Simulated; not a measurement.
# Rb2Zr: a trial structure relaxed, part 2 of 2

Where does Rb2Zr go from the start given, cubic Laves (C15) type (Fd-3m, No. 227)?

DFT PBE, scalar-relativistic, plane waves, PAW. The steps go on from the part before.

## (4) Relaxing cell and atoms

Input file input.yaml:

```yaml
crystal:
  lattice:
    - [0.0, 5.0834065573, 5.0834065573]
    - [5.0834065573, 0.0, 5.0834065573]
    - [5.0834065573, 5.0834065573, 0.0]
  atoms:
    - { symbol: Rb, position: [0.125, 0.125, 0.125] }
    - { symbol: Rb, position: [0.625, 0.125, 0.125] }
    - { symbol: Rb, position: [0.125, 0.125, 0.625] }
    - { symbol: Rb, position: [0.125, 0.625, 0.125] }
    - { symbol: Zr, position: [0.5, 0.5, 0.5] }
    - { symbol: Zr, position: [0.75, 0.75, 0.75] }
basis:
  ecutwfc: 420
kpoints:
  mp_grid: { grid: [6, 6, 6] }
hamiltonian:
  xc: pbe
scf:
  occupations: { method: gaussian, width: 0.1 }
output:
  forces: true
  stress: true
  eigenvalues: true
relax:
  adjacent_minimum: "off"
  f_tol: 0.01
  max_steps: 80
  cell: { stress_tol: 0.05 }
```

Run with:

```sh
$ dft run input.yaml --threads 1 --pin off --max-ram 2560MiB --backend cpu --events-out ev --progress --plain --runs-dir out
```

Output:

```text
Warning: RAYON_NUM_THREADS=1 ignored (pool sized by the plan → 1); use --threads N
Engine: dft, aarch64-unknown-linux-gnu
Pseudopotentials: kind: paw
Pseudopotential: Rb, paw, valence charge 9, recommended cutoff 420 eV (normal), Rb.paw
Pseudopotential: Zr, paw, valence charge 12, recommended cutoff 420 eV (normal), Zr.paw
Functional definition: PBE
  parameter kappa = 0.804
  parameter beta = 0.06672455060314922
  exchange = pbe_x(kappa = kappa, mu = beta*pi^2/3)
  correlation = pbe_c(beta = beta)
Crystal: 6 atoms, lattice volume = 262.721 Å³
Basis set: ecut = 420 eV, 5065 PW (Γ), exchange–correlation on 100×100×100 points (8 copies of the dense FFT grid, shifted against one another)
Bands: 36, of which v1, the nominal top of the filled ones, is band 30 counted from 1 (29 counted from 0)
Symmetry: 48 space group operations
Space group: Fd-3m (ITA 227), of the structure as read, at distance tolerance 6.4e-5 Å
k-points: 16 of 216
Non-local potential: Rb, projectors of the file, l = 0: 3, l = 1: 2, l = 2: 2
Non-local potential: Zr, projectors of the file, l = 0: 3, l = 1: 2, l = 2: 2, l = 3: 2
PAW form: soft (Blöchl's): semilocal exchange-correlation on the pseudo side does not see the compensation charge
PAW one-centre angular grid: Rb, 110 points (default); XC on 64 Gauss nodes
PAW one-centre angular grid: Zr, 590 points (default); XC on 64 Gauss nodes
Initial density: superposition of atomic densities (neutral atoms: chi_scale 0, normalization atom), corrected by the library's trained network
Initial wavefunctions: pseudopotential atomic-orbital guess
Functional: x = pbe(κ = 0.804, μ = 0.2195149727645171), c = pbe(β = 0.06672455060314922)
SCF iter   1: F=—  HF=-21428.229628 eV  |F-HF|=—  |Δ(HF+E_count)|=         —  Δρ=2.80e-3  dr2=2.45e-2  ethr=1.77e-3  ⟨swp⟩=6.4  Hψ=2507  notcnv=0
preconditioner: auto → Kerker (q_TF=auto, 2.133 Å⁻¹)  [metal: Δε(μ)=0.034 eV  Ē_g=8.838 eV  σ=0.100 eV  W_gap=0.19  n_scr=50 (ndim 8)  ℏωp=13.3 eV  f_vac=0.000  D(μ)=18.16/eV (n_scr^D=180)]
SCF iter   2: F=—  HF=-21428.232773 eV  |F-HF|=—  |Δ(HF+E_count)|=   3.14e-3  Δρ=1.66e-3  dr2=6.98e-3  ethr=4.08e-5  ⟨swp⟩=2.2  Hψ=825  notcnv=0
SCF iter   3: F=—  HF=-21428.234636 eV  |F-HF|=—  |Δ(HF+E_count)|=   1.86e-3  Δρ=4.01e-4  dr2=1.12e-3  ethr=1.16e-5  ⟨swp⟩=2.1  Hψ=862  notcnv=0
SCF iter   4: F=—  HF=-21428.234658 eV  |F-HF|=—  |Δ(HF+E_count)|=   2.20e-5  Δρ=1.49e-4  dr2=1.42e-4  ethr=1.87e-6  ⟨swp⟩=2.1  Hψ=893  notcnv=0
SCF iter   5: F=—  HF=-21428.234641 eV  |F-HF|=—  |Δ(HF+E_count)|=   1.70e-5  Δρ=3.23e-5  dr2=3.80e-6  ethr=2.37e-7  ⟨swp⟩=2.0  Hψ=719  notcnv=0
SCF iter   6: F=—  HF=-21428.234461 eV  |F-HF|=—  |Δ(HF+E_count)|=   1.80e-4  Δρ=8.36e-6  dr2=2.67e-7  ethr=6.33e-9  ⟨swp⟩=2.0  Hψ=688  notcnv=0
SCF iter   7: F=-21428.234462 eV  HF=-21428.234462 eV  |F-HF|=2.79e-8  |Δ(HF+E_count)|=   1.69e-7  Δρ=2.99e-6  dr2=7.39e-8  ethr=1.67e-10  ⟨swp⟩=7.8  Hψ=2446  notcnv=0
SCF 1 converged in 7 iterations: F = -21428.234462 eV  dr2 = 7.39e-8
relax step   1: F+E_penalty+E_count = -21428.23446154 eV  Δ(F+E_penalty+E_count) = +0.000e0 eV  max|allowed force component| = 2.891e-18 eV/Å  Δτ_max = 0.0000 Å  P = +0.082 GPa  Ω = 262.721 Å³  (7 SCF iters, dr2 threshold 1.00e-7 eV, accepted)
Crystal: 6 atoms, lattice volume = 263.362 Å³
Initial density: handed on by an earlier stage of this run
Initial wavefunctions: those handed on with the density
iter 1 solved again at ethr=2.97e-8 eV; its pass at ethr=3.10e-3 eV (dr2=1.78e-5 eV) is discarded
SCF iter   1: F=—  HF=-21428.234913 eV  |F-HF|=—  |Δ(HF+E_count)|=         —  Δρ=5.49e-5  dr2=1.99e-5  ethr=2.97e-8  ⟨swp⟩=3.1  Hψ=2837  notcnv=0
preconditioner: auto → Kerker (q_TF=auto, 2.132 Å⁻¹)  [metal: Δε(μ)=0.034 eV  Ē_g=8.855 eV  σ=0.100 eV  W_gap=0.19  n_scr=50 (ndim 8)  ℏωp=13.3 eV  f_vac=0.000  D(μ)=18.01/eV (n_scr^D=180)]
SCF iter   2: F=—  HF=-21428.234899 eV  |F-HF|=—  |Δ(HF+E_count)|=   1.34e-5  Δρ=3.43e-5  dr2=1.01e-5  ethr=2.97e-8  ⟨swp⟩=1.3  Hψ=584  notcnv=0
SCF iter   3: F=—  HF=-21428.234725 eV  |F-HF|=—  |Δ(HF+E_count)|=   1.74e-4  Δρ=7.53e-6  dr2=5.15e-7  ethr=1.69e-8  ⟨swp⟩=2.0  Hψ=676  notcnv=0
SCF iter   4: F=—  HF=-21428.234725 eV  |F-HF|=—  |Δ(HF+E_count)|=   1.08e-7  Δρ=2.69e-6  dr2=2.10e-8  ethr=8.59e-10  ⟨swp⟩=2.0  Hψ=679  notcnv=0
iter 5 did not close the SCF: its close was put off for the readings that it lacked (scf_convergence_deferred on its scf_iter line)
SCF iter   5: F=-21428.234725 eV  HF=-21428.234725 eV  |F-HF|=2.47e-10  |Δ(HF+E_count)|=   8.67e-9  Δρ=5.75e-7  dr2=1.25e-9  ethr=3.50e-11  ⟨swp⟩=2.7  Hψ=1052  notcnv=0
SCF iter   6: F=-21428.234725 eV  HF=-21428.234725 eV  |F-HF|=7.28e-12  |Δ(HF+E_count)|=  3.93e-10  Δρ=1.30e-7  dr2=5.21e-11  ethr=2.09e-12  ⟨swp⟩=2.2  Hψ=1915  notcnv=0
SCF 2 converged in 6 iterations: F = -21428.234725 eV  dr2 = 5.21e-11
relax step   2: F+E_penalty+E_count = -21428.23472500 eV  Δ(F+E_penalty+E_count) = -2.635e-4 eV  max|allowed force component| = 1.889e-17 eV/Å  Δτ_max = 0.0000 Å  P = +0.057 GPa  Ω = 263.362 Å³  energy of the carried Pulay correction = -1.360e-5 eV  (6 SCF iters, dr2 threshold 1.68e-8 eV, accepted)
Crystal: 6 atoms, lattice volume = 264.825 Å³
iter 1 solved again at ethr=1.40e-7 eV; its pass at ethr=3.10e-3 eV (dr2=8.40e-5 eV) is discarded
SCF iter   1: F=—  HF=-21428.235163 eV  |F-HF|=—  |Δ(HF+E_count)|=         —  Δρ=1.24e-4  dr2=9.75e-5  ethr=1.40e-7  ⟨swp⟩=3.2  Hψ=2903  notcnv=0
preconditioner: auto → Kerker (q_TF=auto, 2.130 Å⁻¹)  [metal: Δε(μ)=0.033 eV  Ē_g=8.851 eV  σ=0.100 eV  W_gap=0.19  n_scr=50 (ndim 8)  ℏωp=13.3 eV  f_vac=0.000  D(μ)=18.19/eV (n_scr^D=180)]
SCF iter   2: F=—  HF=-21428.235172 eV  |F-HF|=—  |Δ(HF+E_count)|=   9.08e-6  Δρ=7.68e-5  dr2=4.89e-5  ethr=1.40e-7  ⟨swp⟩=1.4  Hψ=588  notcnv=0
SCF iter   3: F=—  HF=-21428.235149 eV  |F-HF|=—  |Δ(HF+E_count)|=   2.27e-5  Δρ=1.74e-5  dr2=2.84e-6  ethr=8.16e-8  ⟨swp⟩=2.0  Hψ=676  notcnv=0
SCF iter   4: F=—  HF=-21428.234956 eV  |F-HF|=—  |Δ(HF+E_count)|=   1.93e-4  Δρ=5.77e-6  dr2=9.51e-8  ethr=4.74e-9  ⟨swp⟩=2.0  Hψ=679  notcnv=0
iter 5 did not close the SCF: its close was put off for the readings that it lacked (scf_convergence_deferred on its scf_iter line)
SCF iter   5: F=-21428.234956 eV  HF=-21428.234956 eV  |F-HF|=1.51e-9  |Δ(HF+E_count)|=   4.25e-8  Δρ=1.24e-6  dr2=5.52e-9  ethr=1.59e-10  ⟨swp⟩=2.7  Hψ=1017  notcnv=0
SCF iter   6: F=-21428.234956 eV  HF=-21428.234956 eV  |F-HF|=1.82e-11  |Δ(HF+E_count)|=   2.09e-9  Δρ=3.18e-7  dr2=3.62e-10  ethr=9.20e-12  ⟨swp⟩=2.8  Hψ=2067  notcnv=0
SCF 3 converged in 6 iterations: F = -21428.234956 eV  dr2 = 3.62e-10
relax step   3: F+E_penalty+E_count = -21428.23495592 eV  Δ(F+E_penalty+E_count) = -2.309e-4 eV  max|allowed force component| = 1.619e-17 eV/Å  Δτ_max = 0.0000 Å  P = +0.001 GPa  Ω = 264.825 Å³  energy of the carried Pulay correction = -4.455e-5 eV  (6 SCF iters, dr2 threshold 8.06e-9 eV, accepted)
Initial wavefunctions: pseudopotential atomic-orbital guess (no wavefunctions were taken with the density)
iter 1 solved again at ethr=5.72e-7 eV; its pass at ethr=3.10e-3 eV (dr2=3.43e-4 eV) is discarded
SCF iter   1: F=—  HF=-21428.235190 eV  |F-HF|=—  |Δ(HF+E_count)|=         —  Δρ=7.50e-6  dr2=1.17e-8  ethr=5.72e-7  ⟨swp⟩=3.9  Hψ=4303  notcnv=0
eigensolver tolerance schedule: the retry pair's looser diagonalisation over-reported the residual by 29222.37 of it (diagonalisation noise at an unbounded share of the residual, at the tolerance the schedule requests for it); recorded, not acted on — ethr = c·dr2/N_el stays at c = 1.0e-1
preconditioner: auto → Kerker (q_TF=auto, 2.130 Å⁻¹)  [metal: Δε(μ)=0.034 eV  Ē_g=8.849 eV  σ=0.100 eV  W_gap=0.19  n_scr=50 (ndim 8)  ℏωp=13.3 eV  f_vac=0.000  D(μ)=18.19/eV (n_scr^D=180)]
SCF iter   2: F=—  HF=-21428.235003 eV  |F-HF|=—  |Δ(HF+E_count)|=   1.86e-4  Δρ=3.60e-6  dr2=2.40e-9  ethr=1.96e-11  ⟨swp⟩=4.5  Hψ=1947  notcnv=0
SCF iter   3: F=—  HF=-21428.235003 eV  |F-HF|=—  |Δ(HF+E_count)|=   3.15e-7  Δρ=1.31e-6  dr2=3.19e-10  ethr=4.01e-12  ⟨swp⟩=2.0  Hψ=1059  notcnv=0
iter 4 did not close the SCF: its close was put off for the readings that it lacked (scf_convergence_deferred on its scf_iter line)
SCF iter   4: F=-21428.235003 eV  HF=-21428.235003 eV  |F-HF|=1.46e-11  |Δ(HF+E_count)|=   4.55e-8  Δρ=7.03e-8  dr2=1.26e-11  ethr=1.00e-12  ⟨swp⟩=3.0  Hψ=1121  notcnv=0
iter 5 did not close the SCF: its close was put off for the readings that it lacked (scf_convergence_deferred on its scf_iter line)
SCF iter   5: F=-21428.235003 eV  HF=-21428.235003 eV  |F-HF|=3.64e-12  |Δ(HF+E_count)|=  1.09e-11  Δρ=2.19e-8  dr2=1.65e-12  ethr=1.00e-12  ⟨swp⟩=1.0  Hψ=576  notcnv=0
iter 6 did not close the SCF: its close was put off for the readings that it lacked (scf_convergence_deferred on its scf_iter line)
SCF iter   6: F=-21428.235003 eV  HF=-21428.235003 eV  |F-HF|=3.64e-12  |Δ(HF+E_count)|=  7.28e-12  Δρ=6.71e-9  dr2=7.39e-14  ethr=1.00e-12  ⟨swp⟩=1.0  Hψ=576  notcnv=0
iter 7 did not close the SCF: its close was put off for the readings that it lacked (scf_convergence_deferred on its scf_iter line)
SCF iter   7: F=-21428.235003 eV  HF=-21428.235003 eV  |F-HF|=0.00e0  |Δ(HF+E_count)|=  3.64e-12  Δρ=2.15e-9  dr2=1.17e-14  ethr=1.00e-12  ⟨swp⟩=1.0  Hψ=576  notcnv=0
SCF iter   8: F=-21428.235003 eV  HF=-21428.235003 eV  |F-HF|=7.28e-12  |Δ(HF+E_count)|=  3.64e-12  Δρ=4.91e-10  dr2=7.43e-16  ethr=1.00e-12  ⟨swp⟩=1.0  Hψ=1216  notcnv=0
SCF 4 converged in 8 iterations: F = -21428.235003 eV  dr2 = 7.43e-16
relax step   4: F+E_penalty+E_count = -21428.23500347 eV  Δ(F+E_penalty+E_count) = -4.755e-5 eV  max|allowed force component| = 1.542e-17 eV/Å  Δτ_max = 0.0000 Å  P = +0.001 GPa  Ω = 264.825 Å³  stress off target by 8.64e-4 GPa  SCF on the basis re-selected at this cell (its energy is not comparable with the rows above)  (8 SCF iters)
basis re-selected at this cell: Δ(F+E_penalty+E_count) = -4.755e-5 eV, ΔP = +0.000 GPa vs the last step (what re-selecting the basis moved, of the pressure what is left beyond the Pulay correction that the steps carried, after the strain that the cell walked since its last selection, with what the two solves' SCF thresholds leave and, on support functions, any second-order correction that the steps lacked; it is no measure of the basis error at this ecutwfc). This SCF's stress stands 8.64e-4 GPa from its target on what of the cell is left free (relax.cell.stress_tol is 5.00e-2 GPa) and its largest allowed force component is 1.54e-17 eV/Å (relax.f_tol is 1.00e-2 eV/Å): within both
SCF converged after 8 iterations
Free energy (F): -21428.235003 eV
Harris-Foulkes:  -21428.235003 eV  (|F-HF|=7.28e-12)
Internal energy: -21428.144076 eV  (E = F + TS)
E sigma→0 (E₀):  -21428.189540 eV
Entropy (-TS):   -0.090928 eV (-15.155 meV/atom)
Fermi energy:    6.023812 eV
--- Per-component energies (eV) ---
  E_band       = -719.773032
  E_kinetic    = 1420.659513
  E_local      = -4085.953417  (includes V_loc(G=0)·N_el)
  E_nonlocal   = 861.091342
  E_hartree    = 1154.867117
  E_xc         = -835.169620
  E_vxc        = -915.650520  (∫ρ·V_xc dr)
  E_paw        = -16381.091667  (= ΣΔE_a)
  E_vpaw       = -309.654231  (= ΣTr[D̂ρ^β])
  E_aug_tail   = 0.000046  (compensation charges beyond the density's cutoff)
  E_ewald      = -3562.547390
  E_smearing   = -0.090928  (= −TS)
  E_closure    = -0.000000  (closes the sum)
  Σ components = -21428.235003   (vs F -21428.235003, Δ=0.00e0)
--- Forces (eV/Å), atoms counted from 1 ---
  atom   1  Rb     0.00000000    -0.00000000    -0.00000000
  atom   2  Rb     0.00000000     0.00000000    -0.00000000
  atom   3  Rb    -0.00000000    -0.00000000     0.00000000
  atom   4  Rb    -0.00000000     0.00000000     0.00000000
  atom   5  Zr    -0.00000000    -0.00000000    -0.00000000
  atom   6  Zr     0.00000000     0.00000000     0.00000000
  max |Σ_I F_I| component: 4.63e-18 eV/Å
--- Stress (GPa, compression-positive) ---
        0.000864      -0.000000       0.000000
       -0.000000       0.000864      -0.000000
        0.000000      -0.000000       0.000864
  P = ⅓ Tr σ = 0.0009 GPa (0.009 kbar)
--- Band table (eV; the first three rows and the last of 16) ---
  k-point 0: bands = ["-44.0340", "-44.0331", "-22.7121", "-22.5374", "-22.5374", "-22.5374", "-21.9960", "-21.9960", "-21.9960", "-21.9883", "-21.9883", "-21.9883", "-7.9315", "-7.1125", "-7.1125", "-7.1125", "-6.8185", "-6.8185", "-6.3221", "-6.3221", "-6.3221", "-6.2926", "-6.2926", "-6.2926", "2.7927", "5.6671", "5.6671", "5.6671", "5.9493", "6.0838", "6.0838", "6.3951", "6.3951", "6.3951", "6.7347", "6.7347"]
  k-point 1: bands = ["-44.0339", "-44.0331", "-22.7038", "-22.5463", "-22.5374", "-22.5374", "-21.9961", "-21.9961", "-21.9958", "-21.9883", "-21.9881", "-21.9881", "-7.8762", "-7.1042", "-7.0860", "-7.0860", "-6.8049", "-6.8049", "-6.4126", "-6.3526", "-6.3526", "-6.3098", "-6.3098", "-6.2925", "2.9598", "5.4483", "5.6793", "5.6793", "5.8506", "6.1064", "6.1064", "6.3456", "6.3456", "6.3465", "6.6269", "6.7969"]
  k-point 2: bands = ["-44.0338", "-44.0333", "-22.6836", "-22.5679", "-22.5375", "-22.5375", "-21.9965", "-21.9965", "-21.9950", "-21.9887", "-21.9878", "-21.9878", "-7.7481", "-7.0662", "-7.0325", "-7.0325", "-6.7490", "-6.7490", "-6.6314", "-6.4742", "-6.4742", "-6.3130", "-6.3130", "-6.2922", "3.4167", "4.8832", "5.4696", "5.7312", "5.7312", "6.0578", "6.0578", "6.3938", "6.3938", "6.7028", "6.7122", "6.7122"]
  k-point 15: bands = ["-44.0335", "-44.0335", "-22.6264", "-22.6264", "-22.5378", "-22.5378", "-21.9968", "-21.9968", "-21.9920", "-21.9920", "-21.9871", "-21.9871", "-7.3760", "-7.3760", "-6.8688", "-6.8688", "-6.7315", "-6.7315", "-6.6652", "-6.6652", "-6.4860", "-6.4860", "-6.3582", "-6.3582", "4.4035", "4.4035", "5.3163", "5.3163", "5.9665", "5.9665", "6.1411", "6.1411", "6.5432", "6.5432", "6.6238", "6.6238"]
--- Relaxed structure (3 steps of the walk, 3 accepted, 1 SCFs on fresh bases) ---
  F+E_penalty+E_count = -21428.23500347 eV   max|allowed force component| = 1.542e-17 eV/Å   (the final SCF, on the basis selected at the relaxed cell)
  cell:  # Å, volume = 264.8246 Å³
    - [-2.1719023290217452e-33, 5.096939053151123, 5.096939053151123]
    - [5.096939053151123, 7.961518801399355e-34, 5.096939053151123]
    - [5.096939053151123, 5.096939053151123, 3.1081769400663095e-33]
  atoms:
    - { symbol: Rb, position: [0.125, 0.125, 0.125] }
    - { symbol: Rb, position: [0.6250000000000001, 0.125, 0.12499999999999994] }
    - { symbol: Rb, position: [0.125, 0.125, 0.6250000000000001] }
    - { symbol: Rb, position: [0.125, 0.6250000000000001, 0.12499999999999994] }
    - { symbol: Zr, position: [0.5, 0.5, 0.5] }
    - { symbol: Zr, position: [0.75, 0.75, 0.75] }
```

Wall time 40 s (1 thread of Arm Neoverse V1, shared host); peak memory 0.52 GiB.

Relaxation path:

```
step  E - E(step 1) (eV/cell)  largest force component (eV/Å)  pressure (GPa)  volume (Å³)
   1                   0.0000                          0.0000            0.08       262.72
   2                  -0.0003                          0.0000            0.06       263.36
   3                  -0.0005                          0.0000            0.00       264.82
   4                  -0.0005                          0.0000            0.00       264.82
```

Step 1 is the start. Step 4 repeats the geometry before it on a plane-wave basis chosen anew for that cell, so its energy need not be comparable with the rows above.

Lengths and angles in the start's conventional setting:

|  | before | after | change |
| --- | --- | --- | --- |
| a (Å) | 10.167 | 10.194 | +0.3 % |
| b (Å) | 10.167 | 10.194 | +0.3 % |
| c (Å) | 10.167 | 10.194 | +0.3 % |
| volume (Å³/atom) | 43.79 | 44.14 | +0.8 % |
| shortest distance (Å) | 3.595 | 3.604 | +0.3 % |
| space group (0.01 Å) | Fd-3m | Fd-3m | same |

Forces and stress were held to the start's 48 operations: a distortion of lower symmetry was not tested.

## (5) Variant: ecutwfc 800 eV, chi_scale 0.0

Input file input.yaml:

```yaml
crystal:
  lattice:
    - [0.0, 5.0969390532, 5.0969390532]
    - [5.0969390532, 0.0, 5.0969390532]
    - [5.0969390532, 5.0969390532, 0.0]
  atoms:
    - { symbol: Rb, position: [0.125, 0.125, 0.125] }
    - { symbol: Rb, position: [0.625, 0.125, 0.125] }
    - { symbol: Rb, position: [0.125, 0.125, 0.625] }
    - { symbol: Rb, position: [0.125, 0.625, 0.125] }
    - { symbol: Zr, position: [0.5, 0.5, 0.5] }
    - { symbol: Zr, position: [0.75, 0.75, 0.75] }
basis:
  ecutwfc: "800 eV"
kpoints:
  mp_grid: { grid: [6, 6, 6] }
hamiltonian:
  xc: pbe
scf:
  occupations: { method: gaussian, width: 0.1 }
  initial_density: { chi_scale: 0.0 }
output:
  forces: true
  eigenvalues: true
  stress: true
```

Run with:

```sh
$ dft run input.yaml --threads 1 --pin off --max-ram 2560MiB --backend cpu --events-out ev --progress --plain --runs-dir out
```

Output, shortened:

```text
Warning: RAYON_NUM_THREADS=1 ignored (pool sized by the plan → 1); use --threads N
[...]
[... 4 set-up lines as earlier in the session ...]
[...]
Crystal: 6 atoms, lattice volume = 264.825 Å³
Basis set: ecut = 800 eV, 13635 PW (Γ), exchange–correlation on 144×144×144 points (8 copies of the dense FFT grid, shifted against one another)
Bands: 36, of which v1, the nominal top of the filled ones, is band 30 counted from 1 (29 counted from 0)
[... 2 set-up lines as earlier in the session ...]
k-points: 16 of 216
[...]
SCF iter   1: F=—  HF=-21428.743239 eV  |F-HF|=—  |Δ(HF+E_count)|=         —  Δρ=1.37e-2  dr2=1.89e0  ethr=3.10e-3  ⟨swp⟩=6.2  Hψ=2525  notcnv=0
[...]
SCF iter   8: F=-21428.236210 eV  HF=-21428.236210 eV  |F-HF|=1.60e-8  |Δ(HF+E_count)|=   5.70e-8  Δρ=3.61e-6  dr2=4.02e-8  ethr=1.67e-10  ⟨swp⟩=7.8  Hψ=3019  notcnv=0
[...]
SCF converged after 8 iterations
Free energy (F): -21428.236210 eV
[...]
E sigma→0 (E₀):  -21428.190746 eV
Entropy (-TS):   -0.090928 eV (-15.155 meV/atom)
Fermi energy:    6.023788 eV
[...]
--- Forces (eV/Å), atoms counted from 1 ---
  atom   1  Rb     0.00000000    -0.00000000    -0.00000000
  atom   2  Rb     0.00000000     0.00000000    -0.00000000
  atom   3  Rb     0.00000000    -0.00000000    -0.00000000
  atom   4  Rb     0.00000000    -0.00000000     0.00000000
  atom   5  Zr     0.00000000    -0.00000000     0.00000000
  atom   6  Zr     0.00000000    -0.00000000     0.00000000
[...]
--- Stress (GPa, compression-positive) ---
        0.000268       0.000000       0.000000
       -0.000000       0.000268      -0.000000
        0.000000      -0.000000       0.000268
  P = ⅓ Tr σ = 0.0003 GPa (0.003 kbar)
--- Band table (eV; the first three rows and the last of 16) ---
[...]
```

Wall time 27 s (1 thread of Arm Neoverse V1, shared host); peak memory 0.88 GiB.

```tsv
run	ending	energy change	pressure (GPa)	gap (eV)	force (eV/Å)	cycles	time
step 4	converged	0	0.0	0.00	0.00	-	40 s
variant	converged	-0.2 meV/atom	0.0	0.00	0.00	8	27 s
```

Changing the cutoff and start hardly moves the energy: -0.2 meV/atom.

## (6) Results

This closing draws on all 2 parts. Changes of volume or cell count from the first structure of part 1.

Formation energies count from the elements, computed with the same settings in runs not shown here.

```
                          quantity                                                                         value
               cell (conventional)  a = 10.194 Å, b = 10.194 Å, c = 10.194 Å, α = 90.00°, β = 90.00°, γ = 90.00°
                       space group                                                               Fd-3m (No. 227)
                            volume                                                                 44.14 Å³/atom
                   gap on the mesh                                                                  none (metal)
formation energy from the elements                                                                +1.480 eV/atom
```

**Reading.** The space group stayed Fd-3m, and from the first guess the volume went from 33.06 to 44.14 Å³/atom. The formation energy of +1.48 eV/atom is positive, so the elements lie lower than this structure; another structure of the compound can lie lower.
